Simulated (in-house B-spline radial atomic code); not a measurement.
# Mc⁹⁶⁺: ionisation energy by several methods

How far do functionals differ on the ionisation energy of Mc⁹⁶⁺? Each run solves Mc⁹⁶⁺ and then the next ion ([Ne] 3s2 3p6).

The numbers are computed with in-house B-spline radial atomic code version 1 (scalar-relativistic (X2C), several functionals, spin-polarised, exact exchange averaged over the configuration; spherical all-electron atom at the radial basis limit), except any that are marked as measured or tabulated.

**1. Starting point**

```
element       : moscovium (Z = 115)
charge        : +96
electrons     : 19
configuration : [Ar] 3d1
nucleus       : Fermi, rms radius 6.104 fm
```

The outer shells:

[Ar] 3d1
```
[Ar] core
3d [↑ ][  ][  ][  ][  ]
```

Where spins are not typed, each open shell is filled with up spins first.

The configuration is taken from the isoelectronic series, and need not be the lowest at this charge.

**2. CAM-B3LYP, a range-separated hybrid**

The run's settings:

```ini
Z = 115
electrons = 19.0
configuration = [Ar] 3d1
hamiltonian = x2c
method = camb3lyp
spin_polarised = True
nucleus = fermi
rms_radius = 6.103572572549927
mass_number = 290
atomic_mass = 290.196235
speed_of_light = 137.035999084
exact_exchange = averaged over the configuration
```

Command:

```bash
> python run_scf.py task.json out
```

One command runs all members of the session, one after another, from task.json.

From the run's result record (rounded, not every field):

```text
{
  "status": "converged",
  "scf [iteration, energy, orbital gradient]": [
    [1, -37391.3905729, 20.7],
    [2, -37464.6078622, 0.779],
    [3, -37464.7938657, 0.368],
    [4, -37464.8351308, 0.174],
    [5, -37464.8468459, 0.00975],
    [6, -37464.8468861, 4.32e-06],
    [7, -37464.8468861, 4.93e-08]
  ],
  "energy [hartree]": {"total": -37464.8468861, "kinetic": 60411.1101756, "nuclear": -100525.055483, "coulomb": 3038.30057036, "exact_exchange": -72.2337930806, "xc": -316.968355904},
  "orbitals [hartree, bohr; first row names the columns]": [
    ["name", "occ", "eps", "<r>", "<r^2>", "<1/r>", "r_max"],
    ["1s up", 1.0, -7919.8184, 0.0082274, 0.00010456, 255.22, 0.003721],
    ["1s down", 1.0, -7919.8145, 0.0082274, 0.00010456, 255.22, 0.003721],
    ["2s up", 1.0, -1910.9091, 0.037574, 0.0017515, 64.968, 0.032086],
    ["2s down", 1.0, -1910.5912, 0.037567, 0.0017508, 64.984, 0.032082],
    ["2p up", 3.0, -1521.2224, 0.038449, 0.001839, 34.542, 0.029209],
    ["2p down", 3.0, -1520.8794, 0.038438, 0.001838, 34.551, 0.029203],
    ["3s up", 1.0, -736.64954, 0.09739, 0.011022, 22.591, 0.092369],
    ["3s down", 1.0, -736.09199, 0.097416, 0.011028, 22.577, 0.092379],
    ["3p up", 3.0, -627.68312, 0.10453, 0.012798, 14.398, 0.099069],
    ["3p down", 3.0, -627.14991, 0.10457, 0.012807, 14.389, 0.099086],
    ["3d up", 1.0, -565.08781, 0.096729, 0.010818, 12.254, 0.081648]
  ],
  "sum_r [bohr^k]": {"-1": 991.4529, "1": 1.241108, "2": 0.1244264},
  "radius_at_0.001 [bohr]": 0.3652,
  "radius_enclosing_fraction [bohr]": {"0.5": 0.05352, "0.9": 0.1325, "0.99": 0.192},
  "slater [hartree]": {
    "F0(3p up,3p up)": 8.6349,
    "F2(3p up,3p up)": 4.1672,
    "F0(3p up,3p down)": 8.6332,
    "F2(3p up,3p down)": 4.1668,
    "F0(3p up,3d up)": 8.8492,
    "F2(3p up,3d up)": 4.1946,
    "G1(3p up,3d up)": 4.5128,
    "G3(3p up,3d up)": 3.0176,
    "F0(3p down,3p down)": 8.6314,
    "F2(3p down,3p down)": 4.1664,
    "F0(3p down,3d up)": 8.8474,
    "F2(3p down,3d up)": 4.1941,
    "F0(3d up,3d up)": 9.3456,
    "F2(3d up,3d up)": 4.8239,
    "F4(3d up,3d up)": 3.1196
  },
  "ionisation_energy [hartree]": 568.501104
}
```

It took 0.86 s on 1 thread, shared host.

The run also solves the next ion with the same method; the record keeps the difference, ionisation_energy. radius_at_0.001 is where the density falls to 0.001 electrons per bohr³.

Radial density 4πr²n(r) and radial functions P(r) = rR(r):

| r (bohr) | 4πr²n | 3p down | 3d up |
| --- | --- | --- | --- |
| 0.000753 | 113.9 | 0.0697 | 0.0003 |
| 0.00104 | 140.7 | 0.1032 | 0.0005 |
| 0.00144 | 168.7 | 0.1541 | 0.0012 |
| 0.00200 | 194.6 | 0.2317 | 0.0026 |
| 0.00277 | 212.6 | 0.3473 | 0.0057 |
| 0.00383 | 216.8 | 0.5166 | 0.0127 |
| 0.00531 | 203.2 | 0.7608 | 0.0281 |
| 0.00735 | 175.9 | 1.0906 | 0.0614 |
| 0.0102 | 152.0 | 1.5019 | 0.1326 |
| 0.0141 | 157.0 | 1.9223 | 0.2760 |
| 0.0195 | 196.5 | 2.1946 | 0.5500 |
| 0.0271 | 227.6 | 2.0260 | 1.0361 |
| 0.0375 | 188.8 | 1.0972 | 1.7629 |
| 0.0519 | 112.4 | -0.6359 | 2.6319 |
| 0.0719 | 98.07 | -2.5364 | 3.2751 |
| 0.0995 | 107.2 | -3.3736 | 3.1606 |
| 0.138 | 53.88 | -2.5409 | 2.1387 |
| 0.191 | 8.615 | -1.0512 | 0.8905 |
| 0.264 | 0.3168 | -0.2057 | 0.1905 |
| 0.366 | 0.001601 | -0.0146 | 0.0160 |

Clear maxima of the radial density (full grid of the record): 0.0038, 0.027, 0.085 bohr.

X-ray form factor of the spherical density:

| sinθ/λ (1/Å) | f (electrons) |
| --- | --- |
| 0 | 19.000 |
| 0.1 | 18.991 |
| 0.2 | 18.963 |
| 0.3 | 18.918 |
| 0.4 | 18.854 |
| 0.6 | 18.674 |
| 0.8 | 18.427 |
| 1 | 18.117 |
| 1.4 | 17.330 |
| 1.8 | 16.366 |
| 2.5 | 14.429 |
| 4 | 10.401 |
| 6 | 7.152 |

**3. ωB97X, a range-separated hybrid**

Changes to the settings of step 2:

```diff
@@ -4,3 +4,3 @@
 hamiltonian = x2c
-method = camb3lyp
+method = wb97x
 spin_polarised = True
```

Results of the run:

```text
{
  "status": "converged",
  "iterations": 7,
  "energy [hartree]": {"total": -37467.8017128, "kinetic": 60423.2683768, "nuclear": -100537.346583, "coulomb": 3038.57346535, "exact_exchange": -61.2469549522, "xc": -331.050017448},
  "orbitals [hartree, bohr; first row names the columns]": [
    ["name", "occ", "eps", "<r>"],
    ["1s up", 1.0, -7917.913, 0.0082274],
    ["1s down", 1.0, -7917.9104, 0.0082273],
    ["2s up", 1.0, -1910.3785, 0.037573],
    ["2s down", 1.0, -1910.0719, 0.037566],
    ["2p up", 3.0, -1520.7582, 0.038451],
    ["2p down", 3.0, -1520.4291, 0.03844],
    ["3s up", 1.0, -736.57036, 0.097382],
    ["3s down", 1.0, -736.03262, 0.09741],
    ["3p up", 3.0, -627.63805, 0.10449],
    ["3p down", 3.0, -627.13168, 0.10454],
    ["3d up", 1.0, -564.99723, 0.096707]
  ],
  "sum_r [bohr^k]": {"-1": 991.6179, "1": 1.240855, "2": 0.1243421},
  "ionisation_energy [hartree]": 568.494076
}
```

It took 0.58 s on 1 thread, shared host.

**4. HSE06, a range-separated hybrid**

Changes to the settings of step 3:

```diff
@@ -4,3 +4,3 @@
 hamiltonian = x2c
-method = wb97x
+method = hse06
 spin_polarised = True
```

Results of the run:

```text
{
  "status": "converged",
  "iterations": 7,
  "energy [hartree]": {"total": -37462.546213, "kinetic": 60402.9318495, "nuclear": -100516.725125, "coulomb": 3037.94945428, "exact_exchange": -92.7347045226, "xc": -293.96768778},
  "orbitals [hartree, bohr; first row names the columns]": [
    ["name", "occ", "eps", "<r>"],
    ["1s up", 1.0, -7922.5173, 0.0082269],
    ["1s down", 1.0, -7922.5143, 0.0082269],
    ["2s up", 1.0, -1911.75, 0.03757],
    ["2s down", 1.0, -1911.4274, 0.037563],
    ["2p up", 3.0, -1521.7308, 0.038446],
    ["2p down", 3.0, -1521.3766, 0.038435],
    ["3s up", 1.0, -736.9293, 0.0974],
    ["3s down", 1.0, -736.35314, 0.097427],
    ["3p up", 3.0, -627.81828, 0.10454],
    ["3p down", 3.0, -627.26214, 0.10459],
    ["3d up", 1.0, -565.18194, 0.096745]
  ],
  "sum_r [bohr^k]": {"-1": 991.357, "1": 1.241192, "2": 0.1244437},
  "ionisation_energy [hartree]": 568.4327
}
```

It took 0.57 s on 1 thread, shared host.

**5. Results**

| method | rung | total energy (hartree) | ΔSCF (eV) | −ε highest (eV) |
| --- | --- | --- | --- | --- |
| CAM-B3LYP | range-separated hybrid | -37464.8469 | 15469.7 | 15376.8 (3d up) |
| ωB97X | range-separated hybrid | -37467.8017 | 15469.5 | 15374.4 (3d up) |
| HSE06 | range-separated hybrid | -37462.5462 | 15467.8 | 15379.4 (3d up) |

For the ionisation energy the methods span 1.9 eV, from HSE06 (15467.8 eV) to CAM-B3LYP (15469.7 eV), which is 0.012 % of the mean. No tabulated value is at hand. Relativistic terms that a run leaves out are large in so heavy an atom.

What each method cost (CPU seconds, one thread, shared host; runs marked * also made radial tables):

| method | CPU time |
| --- | --- |
| HSE06 | 0.55 s |
| ωB97X* | 0.56 s |
| CAM-B3LYP* | 0.83 s |
